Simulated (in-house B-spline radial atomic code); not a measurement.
# Ts²⁺: a fraction of an electron moved 7p → 7d, part 2 of 2

How does the revTPSS energy of Ts²⁺ change when part of an electron is moved 7p → 7d?

Calculated with an in-house B-spline radial atomic code; scalar-relativistic (X2C) revTPSS, spin-polarised. How does the revTPSS energy of Ts²⁺ change when part of an electron is moved 7p → 7d? Earlier steps stand in the parts before.

## (8) 0.75 electron moved 7p → 7d

Input settings:

```ini
Z = 117
electrons = 115.0
configuration = [Rn] 5f14 6d10 7s2 7p2.25 7d0.75
hamiltonian = x2c
method = revtpss,revtpss
spin_polarised = True
nucleus = fermi
rms_radius = 6.128898200322215
mass_number = 294
atomic_mass = 294.21084
speed_of_light = 137.035999084
```

Main fields:

```text
{
  "status": "converged",
  "scf [iteration, energy, orbital gradient]": [
    [1, -53041.0860032, 0.174],
    [2, -53041.093678, 0.00257],
    [3, -53041.09375, 0.000931],
    [4, -53041.0937515, 0.000453],
    [5, -53041.0937517, 7.41e-05],
    [6, -53041.0937517, 4.71e-05],
    [7, -53041.0937517, 3.1e-05],
    [8, -53041.0937517, 7.45e-06],
    [9, -53041.0937517, 3.43e-06],
    [10, -53041.0937517, 1.98e-06],
    [11, -53041.0937517, 2.27e-07]
  ],
  "energy [hartree]": {"total": -53041.0937517, "kinetic": 79919.4141938, "nuclear": -150783.872693, "coulomb": 18605.9162972, "xc": -782.551550004},
  "orbitals [hartree, bohr; first row names the columns]": [
    ["name", "occ", "eps", "<r>"],
    ["1s up", 1.0, -7931.1275, 0.0078908],
    ["1s down", 1.0, -7931.1262, 0.0078907],
    ["2s up", 1.0, -1650.9294, 0.036407],
    ["2s down", 1.0, -1650.9287, 0.036407],
    ["2p up", 3.0, -1222.5001, 0.037835],
    ["2p down", 3.0, -1222.499, 0.037835],
    ["3s up", 1.0, -448.33473, 0.09826],
    ["3s down", 1.0, -448.33387, 0.09826],
    ["3p up", 3.0, -334.58517, 0.10838],
    ["3p down", 3.0, -334.58433, 0.10838],
    ["3d up", 5.0, -262.36149, 0.10241],
    ["3d down", 5.0, -262.36071, 0.10241],
    ["4s up", 1.0, -131.95484, 0.21127],
    ["4s down", 1.0, -131.95385, 0.21127],
    ["4p up", 3.0, -95.048234, 0.23872],
    ["4p down", 3.0, -95.047293, 0.23872],
    ["4d up", 5.0, -68.110758, 0.2499],
    ["4d down", 5.0, -68.109698, 0.2499],
    ["5s up", 1.0, -36.623751, 0.41516],
    ["5s down", 1.0, -36.621854, 0.41517],
    ["5p up", 3.0, -24.133712, 0.48116],
    ["5p down", 3.0, -24.132247, 0.48116],
    ["4f up", 7.0, -45.622269, 0.23648],
    ["4f down", 7.0, -45.621188, 0.23648],
    ["5d up", 5.0, -14.273245, 0.54491],
    ["5d down", 5.0, -14.271171, 0.54486],
    ["6s up", 1.0, -8.2296625, 0.82542],
    ["6s down", 1.0, -8.2240444, 0.82562],
    ["6p up", 3.0, -4.6138344, 1.0161],
    ["6p down", 3.0, -4.6098139, 1.0158],
    ["5f up", 7.0, -5.8396604, 0.62663],
    ["5f down", 7.0, -5.8362572, 0.62652],
    ["6d up", 5.0, -1.8630336, 1.3475],
    ["6d down", 5.0, -1.8475139, 1.3347],
    ["7s up", 1.0, -1.6054354, 1.8428],
    ["7s down", 1.0, -1.553051, 1.8153],
    ["7p up", 2.25, -0.87696003, 2.4889],
    ["7d up", 0.75, -0.38370333, 3.8954]
  ],
  "sum_r [bohr^k]": {"-1": 1419.09, "1": 61.1268, "2": 78.58162},
  "energy_minus_base [hartree]": 0.365949435
}
```

It took 0.48 s on 1 thread, shared host.

## (9) 0.875 electron moved 7p → 7d

Settings: those of step 8 with these lines changed.

```diff
@@ -2,3 +2,3 @@
 electrons = 115.0
-configuration = [Rn] 5f14 6d10 7s2 7p2.25 7d0.75
+configuration = [Rn] 5f14 6d10 7s2 7p2.125 7d0.875
 hamiltonian = x2c
```

Main fields:

```text
{
  "status": "converged",
  "scf [iteration, energy, orbital gradient]": [
    [1, -53041.0242796, 0.174],
    [2, -53041.0319499, 0.00257],
    [3, -53041.0320219, 0.000931],
    [4, -53041.0320233, 0.000453],
    [5, -53041.0320235, 7.41e-05],
    [6, -53041.0320236, 4.71e-05],
    [7, -53041.0320236, 3.1e-05],
    [8, -53041.0320236, 7.34e-06],
    [9, -53041.0320236, 3.42e-06],
    [10, -53041.0320236, 1.97e-06],
    [11, -53041.0320236, 2.27e-07]
  ],
  "energy [hartree]": {"total": -53041.0320236, "kinetic": 79919.3335349, "nuclear": -150782.205205, "coulomb": 18604.3702548, "xc": -782.530608135},
  "orbitals [hartree, bohr; first row names the columns]": [
    ["name", "occ", "eps", "<r>"],
    ["1s up", 1.0, -7931.1417, 0.0078908],
    ["1s down", 1.0, -7931.1405, 0.0078907],
    ["2s up", 1.0, -1650.9432, 0.036407],
    ["2s down", 1.0, -1650.9425, 0.036407],
    ["2p up", 3.0, -1222.5139, 0.037835],
    ["2p down", 3.0, -1222.5128, 0.037835],
    ["3s up", 1.0, -448.34842, 0.09826],
    ["3s down", 1.0, -448.34759, 0.09826],
    ["3p up", 3.0, -334.59886, 0.10838],
    ["3p down", 3.0, -334.59805, 0.10838],
    ["3d up", 5.0, -262.37516, 0.10241],
    ["3d down", 5.0, -262.3744, 0.10241],
    ["4s up", 1.0, -131.96852, 0.21127],
    ["4s down", 1.0, -131.96755, 0.21127],
    ["4p up", 3.0, -95.061906, 0.23872],
    ["4p down", 3.0, -95.06099, 0.23872],
    ["4d up", 5.0, -68.124419, 0.2499],
    ["4d down", 5.0, -68.123383, 0.2499],
    ["5s up", 1.0, -36.637375, 0.41516],
    ["5s down", 1.0, -36.635508, 0.41517],
    ["5p up", 3.0, -24.147327, 0.48116],
    ["5p down", 3.0, -24.145885, 0.48115],
    ["4f up", 7.0, -45.63593, 0.23648],
    ["4f down", 7.0, -45.634874, 0.23648],
    ["5d up", 5.0, -14.286804, 0.54491],
    ["5d down", 5.0, -14.28479, 0.54486],
    ["6s up", 1.0, -8.2430324, 0.82543],
    ["6s down", 1.0, -8.2375308, 0.82561],
    ["6p up", 3.0, -4.6273449, 1.0161],
    ["6p down", 3.0, -4.6232457, 1.0158],
    ["5f up", 7.0, -5.8531546, 0.62662],
    ["5f down", 7.0, -5.8498433, 0.62652],
    ["6d up", 5.0, -1.8758201, 1.3466],
    ["6d down", 5.0, -1.8607285, 1.3343],
    ["7s up", 1.0, -1.6155547, 1.8404],
    ["7s down", 1.0, -1.5651582, 1.8134],
    ["7p up", 2.125, -0.88447081, 2.4866],
    ["7d up", 0.875, -0.39011031, 3.8741]
  ],
  "sum_r [bohr^k]": {"-1": 1419.076, "1": 61.26772, "2": 79.60413},
  "energy_minus_base [hartree]": 0.427677597
}
```

It took 0.48 s on 1 thread, shared host.

## (10) 1 electron moved 7p → 7d

Settings: those of step 9 with these lines changed.

```diff
@@ -2,3 +2,3 @@
 electrons = 115.0
-configuration = [Rn] 5f14 6d10 7s2 7p2.125 7d0.875
+configuration = [Rn] 5f14 6d10 7s2 7p2 7d1
 hamiltonian = x2c
```

Main fields:

```text
{
  "status": "converged",
  "scf [iteration, energy, orbital gradient]": [
    [1, -53040.9624226, 0.174],
    [2, -53040.9700953, 0.00257],
    [3, -53040.9701673, 0.000931],
    [4, -53040.9701687, 0.000453],
    [5, -53040.9701689, 7.41e-05],
    [6, -53040.9701689, 4.71e-05],
    [7, -53040.9701689, 3.09e-05],
    [8, -53040.9701689, 7.23e-06],
    [9, -53040.9701689, 3.41e-06],
    [10, -53040.9701689, 1.95e-06],
    [11, -53040.9701689, 2.28e-07]
  ],
  "energy [hartree]": {"total": -53040.9701689, "kinetic": 79919.2524328, "nuclear": -150780.549314, "coulomb": 18602.8370562, "xc": -782.510344002},
  "orbitals [hartree, bohr; first row names the columns]": [
    ["name", "occ", "eps", "<r>"],
    ["1s up", 1.0, -7931.1558, 0.0078908],
    ["1s down", 1.0, -7931.1547, 0.0078907],
    ["2s up", 1.0, -1650.957, 0.036407],
    ["2s down", 1.0, -1650.9563, 0.036407],
    ["2p up", 3.0, -1222.5276, 0.037835],
    ["2p down", 3.0, -1222.5265, 0.037835],
    ["3s up", 1.0, -448.362, 0.09826],
    ["3s down", 1.0, -448.3612, 0.09826],
    ["3p up", 3.0, -334.61244, 0.10838],
    ["3p down", 3.0, -334.61167, 0.10838],
    ["3d up", 5.0, -262.38873, 0.10241],
    ["3d down", 5.0, -262.38798, 0.10241],
    ["4s up", 1.0, -131.98209, 0.21127],
    ["4s down", 1.0, -131.98114, 0.21127],
    ["4p up", 3.0, -95.075473, 0.23872],
    ["4p down", 3.0, -95.074581, 0.23872],
    ["4d up", 5.0, -68.137976, 0.2499],
    ["4d down", 5.0, -68.136964, 0.2499],
    ["5s up", 1.0, -36.650893, 0.41516],
    ["5s down", 1.0, -36.649058, 0.41517],
    ["5p up", 3.0, -24.160836, 0.48116],
    ["5p down", 3.0, -24.159418, 0.48115],
    ["4f up", 7.0, -45.649486, 0.23648],
    ["4f down", 7.0, -45.648455, 0.23648],
    ["5d up", 5.0, -14.300257, 0.5449],
    ["5d down", 5.0, -14.298302, 0.54486],
    ["6s up", 1.0, -8.256294, 0.82544],
    ["6s down", 1.0, -8.2509103, 0.82561],
    ["6p up", 3.0, -4.6407452, 1.0161],
    ["6p down", 3.0, -4.63657, 1.0158],
    ["5f up", 7.0, -5.8665415, 0.62662],
    ["5f down", 7.0, -5.8633232, 0.62651],
    ["6d up", 5.0, -1.8884783, 1.3456],
    ["6d down", 5.0, -1.8738319, 1.3339],
    ["7s up", 1.0, -1.6254984, 1.8379],
    ["7s down", 1.0, -1.57715, 1.8114],
    ["7p up", 2.0, -0.89179234, 2.4844],
    ["7d up", 1.0, -0.39650582, 3.8543]
  ],
  "sum_r [bohr^k]": {"-1": 1419.062, "1": 61.40554, "2": 80.59383},
  "energy_minus_base [hartree]": 0.489532234
}
```

It took 0.48 s on 1 thread, shared host.

## (11) Results

The summary covers parts 1 to 2.

| fraction | energy change (eV) | less the straight line (eV) | level 7p up (eV) | level 7d up (eV) | sum of <r²> (bohr²) |
| --- | --- | --- | --- | --- | --- |
| 0 | 0.0000 | 0.0000 | -22.528 | empty | 71.547 |
| 0.125 | 1.6406 | -0.0245 | -22.763 | -9.607 | 72.846 |
| 0.25 | 3.2896 | -0.0406 | -22.994 | -9.767 | 74.094 |
| 0.375 | 4.9471 | -0.0482 | -23.219 | -9.929 | 75.286 |
| 0.5 | 6.6118 | -0.0487 | -23.439 | -10.096 | 76.427 |
| 0.625 | 8.2824 | -0.0431 | -23.654 | -10.268 | 77.524 |
| 0.75 | 9.9580 | -0.0326 | -23.863 | -10.441 | 78.582 |
| 0.875 | 11.6377 | -0.0180 | -24.068 | -10.615 | 79.604 |
| 1 | 13.3209 | 0.0000 | -24.267 | -10.789 | 80.594 |

From fraction 0 to 1 the energy changes by 13.321 eV. It sags under the straight line by up to 0.05 eV (at 0.5). Slater's transition state, the slope from the orbital energies at fraction 0.5 (Janak's theorem), gives 13.343 eV for the whole step.
